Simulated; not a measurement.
Task: a geometry optimisation of CH5AsO2, SMILES OC[AsH]O, with the Python package of the program (0.2.0). Give the script and its output. Level of theory: B3LYP, def2-SVP basis, multiplicity 1.

```xyz
9

O    -0.4931   -0.0335   -1.4114
C     0.5934    0.3413   -0.6799
As    0.6748   -0.7644    0.9389
O    -0.8818   -0.2351    1.5375
H    -1.3061    0.4520   -0.9983
H     0.5907    1.4381   -0.4041
H     1.5241    0.1505   -1.2930
H     0.1760   -2.0105    0.2181
H    -0.7895    0.6153    2.0751
```

Script `ch5aso2.py`:
```python
import itertools

import dft as az
from ase import Atoms
from ase.data import atomic_numbers, covalent_radii
import numpy as np

BASIS_SET = "def2-SVP"
XC = "b3lyp"

atoms = Atoms(["O", "C", "As", "O", "H", "H", "H", "H", "H"], positions=[
    (-0.4931, -0.0335, -1.4114),
    (0.5934, 0.3413, -0.6799),
    (0.6748, -0.7644, 0.9389),
    (-0.8818, -0.2351, 1.5375),
    (-1.3061, 0.452, -0.9983),
    (0.5907, 1.4381, -0.4041),
    (1.5241, 0.1505, -1.293),
    (0.176, -2.0105, 0.2181),
    (-0.7895, 0.6153, 2.0751),
])
molecule = az.Crystal.molecule_from_ase(atoms)

job = molecule.calculation().basis(gaussian=BASIS_SET).functional(XC).accuracy("medium")
symbols = [site.symbol for site in molecule.cartesian_sites]
start = np.array([site.position_ang for site in molecule.cartesian_sites], dtype=float)
data = job.relax(force_tolerance=0.01).run().report
end = np.array(data["positions_ang"])

print("reference energy %16.6f eV" % data["reference_energy_ev"])
print("total energy     %16.6f eV" % data["free_energy_ev"])
print("occupied orbitals outside the frozen core (up, down):", data["n_occupied"], " frozen:", data["n_frozen"], " virtual:", data["n_virtual"])

radius = [covalent_radii[atomic_numbers[s]] for s in symbols]
span = lambda where, i, j: np.linalg.norm(where[i] - where[j])
bonded = [(i, j) for i, j in itertools.combinations(range(len(symbols)), 2) if min(span(start, i, j), span(end, i, j)) < 1.2 * (radius[i] + radius[j])]
print("pair        before    after (A)")
for i, j in bonded:
    print(f"{symbols[i]}{i}-{symbols[j]}{j}".ljust(10), f"{span(start, i, j):8.4f} {span(end, i, j):8.4f}")
with open("ch5aso2_opt.xyz", "w") as handle:
    handle.write(f"{len(symbols)}\nrelaxed CH5AsO2\n")
    handle.writelines(f"{s:2s} {x:11.6f} {y:11.6f} {z:11.6f}\n" for s, (x, y, z) in zip(symbols, end))
```

`python ch5aso2.py` gives:
```text
reference energy    -66043.119548 eV
total energy        -66043.119548 eV
occupied orbitals outside the frozen core (up, down): [30, 30]  frozen: 0  virtual: [69, 69]
pair        before    after (A)
O0-C1        1.3624   1.3927
O0-H4        1.0331   0.9750
C1-As2       1.9621   2.0111
C1-H5        1.1309   1.1108
C1-H6        1.1307   1.1031
As2-O3       1.7497   1.8412
As2-H7       1.5235   1.5327
O3-H8        1.0103   0.9670
```

It writes `ch5aso2_opt.xyz`:
```text
9
relaxed CH5AsO2
O    -0.615776    0.266303   -1.354858
C     0.648732    0.372853   -0.780943
As    0.716965   -0.598534    0.978729
O    -1.042985   -0.170335    1.309333
H    -1.253401    0.323162   -0.619453
H     0.945683    1.421999   -0.568944
H     1.406366   -0.057770   -1.457272
H     0.371920   -1.954717    0.353646
H    -1.089005    0.350739    2.122663
```

Notes:
- These settings explore the input space; basis and method may be short of convergence.
- The end point is the stationary point reached from this start; no frequency run checks that it is a minimum, and the basis set is modest.
- b3lyp holds the VWN-RPA fit, as in Gaussian; the form of ORCA and Turbomole is b3lyp5.
- Timing: 48 s on 1 thread of Arm Neoverse V2, with other jobs on the host, peak memory 0.29 GiB.

(Lines on the test bed's own set-up are left out of the output.)
